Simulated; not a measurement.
# C2H9B3: molecular dynamics, part 2 of 2

Purpose: to follow the molecule's vibrations and see whether its bonds hold. The start is relaxed first. Runs: 40 steps of 4 fs under a Nosé-Hoover thermostat at 3000 K; 250 steps of 1 fs under a Langevin thermostat at 500 K. SMILES of the start: BBB(C)C.

UKS PBE0-D4/6-31G.

**8. The log goes on: dynamics from the start**

The log, continued (excerpt; [...] marks lines left out):

```text
md step   175: t =   175.00 fs  T =   743.1 K  F+E_penalty+E_count = -4241.06797849 eV  E_kin = 1.344679 eV  (25 SCF iters, 5 dispersion substeps)
[...]
md step   194: t =   194.00 fs  T =   652.6 K  F+E_penalty+E_count = -4241.04193220 eV  E_kin = 1.180938 eV  (24 SCF iters, 5 dispersion substeps)
[...]
md step   213: t =   213.00 fs  T =   757.0 K  F+E_penalty+E_count = -4241.19040648 eV  E_kin = 1.369974 eV  (25 SCF iters, 5 dispersion substeps)
[...]
md step   232: t =   232.00 fs  T =   479.1 K  F+E_penalty+E_count = -4240.93233486 eV  E_kin = 0.866964 eV  (25 SCF iters, 5 dispersion substeps)
[...]
md step   249: t =   249.00 fs  T =   483.4 K  F+E_penalty+E_count = -4241.03484922 eV  E_kin = 0.874769 eV  (26 SCF iters, 5 dispersion substeps)
[...]
Atom 4 at     1.451905    -0.872645     0.408964 Å, force    -0.987985     1.494583    -0.626558 eV/Å
Atom 5 at    -1.068774     2.123125     2.450190 Å, force     0.105081     0.194381    -1.311006 eV/Å
Atom 6 at    -1.370320     3.186113     0.613253 Å, force     0.048637    -0.500227     0.307875 eV/Å
Atom 7 at     1.598224     2.480926     0.964769 Å, force     0.181440     0.030520    -0.405179 eV/Å
Atom 8 at    -0.702847     1.459245    -1.724796 Å, force    -0.063966     0.557249     0.012084 eV/Å
Atom 9 at    -1.283526    -0.051448    -1.055837 Å, force     0.259482    -0.010671    -0.454011 eV/Å
Atom 10 at    -0.067699    -0.014579    -2.438802 Å, force    -0.112915    -0.054959     1.082784 eV/Å
Atom 11 at     2.304841    -0.407484     0.893997 Å, force     0.943026    -0.154342    -0.503231 eV/Å
Atom 12 at     1.008915    -1.321475     1.275314 Å, force    -0.946441    -0.697371     0.548149 eV/Å
Atom 13 at     1.660808    -1.636186    -0.344783 Å, force     0.265497     0.080887     0.140583 eV/Å
Dipole moment:     0.011800    -0.126324    -0.054402 e Å
```

Wall time 18 min (2 threads of Arm Neoverse N1, shared host); peak memory 0.18 GiB.

**9. Frames and traces**

One step in 10; energies are changes from step 0:

| time (fs) | T (K) | potential energy change (meV/atom) |
| --- | --- | --- |
| 0.0 | 464 | 0.0 |
| 10.0 | 249 | 28.6 |
| 20.0 | 168 | 36.3 |
| 30.0 | 327 | 36.9 |
| 40.0 | 373 | 31.3 |
| 50.0 | 406 | 31.2 |
| 60.0 | 402 | 28.0 |
| 70.0 | 359 | 40.1 |
| 80.0 | 452 | 32.7 |
| 90.0 | 350 | 50.0 |
| 100.0 | 381 | 57.0 |
| 110.0 | 415 | 57.2 |
| 120.0 | 446 | 55.6 |
| 130.0 | 479 | 54.4 |
| 140.0 | 419 | 64.8 |
| 150.0 | 507 | 59.7 |
| 160.0 | 638 | 43.6 |
| 170.0 | 714 | 46.1 |
| 180.0 | 563 | 62.5 |
| 190.0 | 701 | 49.8 |
| 200.0 | 468 | 76.4 |
| 210.0 | 791 | 42.4 |
| 220.0 | 563 | 53.6 |
| 230.0 | 593 | 47.5 |
| 240.0 | 497 | 64.8 |
| 250.0 | 492 | 50.0 |

time (fs), T (K) and a bar:
```
      0.0        464 ##############
     11.0        280 #####
     22.0        176 
     33.0        305 ######
     43.0        437 #############
     54.0        257 ####
     65.0        274 #####
     76.0        387 ###########
     87.0        306 ######
     98.0        392 ###########
    109.0        472 ###############
    120.0        446 #############
    130.0        479 ###############
    141.0        425 ############
    152.0        517 #################
    163.0        538 ##################
    174.0        775 ##############################
    185.0        575 ####################
    196.0        604 #####################
    207.0        702 ##########################
    217.0        644 #######################
    228.0        558 ###################
    239.0        454 ##############
    250.0        492 ################
```

Maxima of the velocity power spectrum (cm⁻¹, relative height; resolution about 270 cm⁻¹): 330 (57), 900 (79), 1370 (29), 2570 (28).

**10. Frames from the trajectory**

Positions (Å) and forces (eV/Å):

```xyz
14
time_fs=36.0 T=354 dE=0.4500
B    -1.425    0.553    2.020   -0.018    0.827    0.620
B    -0.216    0.860    0.927   -0.138    0.104    1.066
B     0.266    0.008   -0.402    1.191    0.047    0.131
C    -0.147    0.395   -1.904   -0.882    0.117    1.238
C     1.364   -1.115    0.078   -1.237   -0.398   -0.481
H    -1.352   -0.013    3.124    0.034    0.073   -0.975
H    -2.461    1.208    1.886    0.337   -0.451   -0.057
H     0.478    1.820    1.354   -0.501   -0.581   -0.496
H    -0.466   -0.503   -2.477   -0.233    0.650    0.142
H     0.736    0.774   -2.400    0.576    0.202   -0.307
H    -0.897    1.254   -1.855    0.624   -1.393   -0.578
H     0.851   -1.809    0.774   -0.164   -0.081   -0.388
H     1.816   -1.724   -0.726   -0.075    0.281    0.180
H     2.138   -0.743    0.740    0.485    0.606   -0.096
14
time_fs=71.0 T=373 dE=0.5457
B    -1.355    0.935    2.027   -0.199    0.338    1.271
B    -0.148    1.067    0.953    0.709   -1.742    0.326
B     0.287   -0.061   -0.252    1.275    0.984    0.598
C     0.095    0.192   -1.755   -1.046   -0.847   -2.168
C     1.313   -1.251    0.039   -0.947   -1.304    0.246
H    -1.153    0.187    3.034   -0.102    0.482   -1.148
H    -2.405    1.551    2.130    0.315   -0.320   -0.281
H     0.919    1.606    1.238   -0.557    0.402   -0.235
H    -0.455   -0.744   -2.135    0.505    0.889    0.364
H     1.065    0.131   -2.326   -0.705    0.289    0.527
H    -0.531    1.038   -2.112    0.550   -0.229    0.255
H     0.921   -1.895    0.862    0.346    0.253   -0.203
H     1.385   -1.923   -0.853    0.043    0.439    0.418
H     2.339   -0.981    0.320   -0.186    0.367    0.029
14
time_fs=107.0 T=470 dE=0.7569
B    -1.277    1.106    2.110    0.891    1.159   -0.649
B    -0.059    1.087    0.968   -1.064   -2.132   -0.915
B     0.386   -0.021   -0.329    1.398    0.659    1.717
C     0.213    0.143   -1.853   -0.086   -0.393   -0.146
C     1.246   -1.282    0.196   -0.386   -0.265   -0.938
H    -0.981    1.072    3.275   -0.369   -0.616    0.081
H    -2.324    1.616    1.785   -0.063   -0.246    0.214
H     0.652    1.994    1.166    0.626    0.940   -0.076
H    -0.470   -0.662   -2.181    0.206    0.082   -0.219
H     1.211   -0.027   -2.324   -0.711    0.214   -0.006
H    -0.237    1.088   -2.112   -0.001    0.430   -0.576
H     0.950   -1.352    1.214    0.569   -0.473    1.532
H     0.788   -2.174   -0.268    0.108   -0.027   -0.220
H     2.357   -1.413    0.038   -1.121    0.668    0.202
14
time_fs=143.0 T=455 dE=0.9855
B    -1.116    1.411    2.039    0.380    1.733   -2.986
B    -0.037    1.157    0.800   -0.179    0.741    1.211
B     0.274   -0.052   -0.262    2.430    0.499    0.998
C     0.198    0.320   -1.730   -1.072    0.751   -1.446
C     1.239   -1.181    0.363   -0.398    0.892    2.980
H    -0.781    0.927    2.982    0.331   -1.230    2.506
H    -1.984    2.242    1.994   -0.209   -0.347    0.153
H     0.941    2.008    0.818   -1.048   -1.038   -0.085
H    -0.753   -0.027   -2.152   -0.244    0.062   -0.180
H     0.954   -0.080   -2.352    1.099   -1.044   -0.708
H     0.263    1.403   -1.944   -0.423   -0.155    0.392
H     1.470   -0.870    1.478   -0.203   -0.323   -1.758
H     0.661   -2.079    0.575   -0.154   -0.637   -0.379
H     2.225   -1.440   -0.034   -0.311    0.097   -0.699
14
time_fs=179.0 T=604 dE=0.8212
B    -0.916    1.802    2.051    0.233    0.043   -0.524
B     0.259    1.468    0.891    0.842    0.036    0.364
B     0.628    0.221   -0.263   -0.784    1.725    0.693
C     0.100    0.391   -1.701   -1.562   -2.018   -0.171
C     1.253   -1.074    0.195   -2.646   -1.279    1.891
H    -0.789    1.589    3.244    0.144   -0.186   -0.403
H    -1.971    2.358    1.800    0.328   -0.081   -0.088
H     1.223    2.281    0.910   -0.798   -0.236   -0.050
H    -0.964    0.679   -1.658    0.058    0.097   -0.122
H     0.115   -0.654   -2.162    0.265    1.559   -0.177
H     0.589    1.166   -2.248    0.639    0.379   -0.814
H     2.015   -0.931    0.905    1.739   -0.178    0.788
H     0.379   -1.286    0.965    1.093   -0.211   -1.140
H     1.315   -1.974   -0.422    0.449    0.349   -0.248
14
time_fs=214.0 T=747 dE=0.5737
B    -0.775    2.089    1.692   -0.730    0.552    0.170
B     0.583    1.832    0.823   -1.058   -1.708    0.888
B     0.528    0.370   -0.067    0.645    0.253   -1.417
C    -0.125    0.448   -1.520    0.660   -0.722    0.065
C     1.283   -0.992    0.278    0.411    0.219    0.897
H    -1.248    1.901    2.829    0.707   -0.088   -0.866
H    -1.614    2.602    0.947    0.172   -0.132    0.233
H     1.496    2.562    0.772    0.571    0.519   -0.321
H    -0.843    1.247   -1.709    0.393    0.232   -0.408
H    -0.620   -0.503   -1.706   -0.585   -0.416    0.108
H     0.727    0.326   -2.259   -0.706    0.897    0.540
H     2.265   -0.655    0.691   -0.512   -0.527    0.368
H     0.659   -1.473    1.095    0.972    0.143   -0.621
H     1.572   -1.746   -0.506   -0.940    0.776    0.364
14
time_fs=250.0 T=492 dE=0.6994
B    -0.720    2.365    1.254   -1.006    0.894    1.709
B     0.642    1.813    0.666    0.220    0.190    0.530
B     0.594    0.405   -0.140    0.463   -1.156   -1.483
C    -0.376    0.461   -1.468    0.631   -0.869    0.453
C     1.452   -0.873    0.409   -0.988    1.495   -0.627
H    -1.069    2.123    2.450    0.105    0.194   -1.311
H    -1.370    3.186    0.613    0.049   -0.500    0.308
H     1.598    2.481    0.965    0.181    0.030   -0.405
H    -0.703    1.459   -1.725   -0.064    0.557    0.012
H    -1.284   -0.051   -1.056    0.260   -0.011   -0.454
H    -0.068   -0.015   -2.439   -0.113   -0.055    1.083
H     2.305   -0.407    0.894    0.943   -0.154   -0.503
H     1.009   -1.321    1.275   -0.946   -0.697    0.548
H     1.661   -1.636   -0.345    0.266    0.081    0.141
```

Reading of run 2. Against a set 500 K the second half averages 576 K with a spread of 102 K. The bonds all hold.

**11. Summary of results**

The summary covers parts 1 to 2.

| quantity | value |
| --- | --- |
| relaxation of the start | 28 moves, 1.954 eV lower |
| run 1: length | 40 steps of 4 fs |
| run 1: temperature, first and last step | 3000 and 2587 K |
| run 1: temperature, second half | mean 2969 K, from 1992 to 3952 K |
| run 1: potential energy, second half | +2000 meV/atom from this run's first step |
| run 1: largest change of the conserved energy | 42088.91 meV/atom |
| run 1: bonds formed or broken | 9 |
| run 2: length | 250 steps of 1 fs |
| run 2: temperature, first and last step | 464 and 492 K |
| run 2: temperature, second half | mean 576 K, from 391 to 846 K |
| run 2: potential energy, second half | +55 meV/atom from this run's first step |
| run 2: bonds formed or broken | 0 |

What this shows: Mean temperatures of the second halves: none that means anything (unstable run), 576 K. Bonds changed in run 1 (an artefact of the unstable or too long step). A run of 250 fs with 14 atoms shows the motion but fixes no equilibrium value. The nuclei move classically, without zero-point motion, which matters most for hydrogen. The basis is very small, so the numbers are rough.
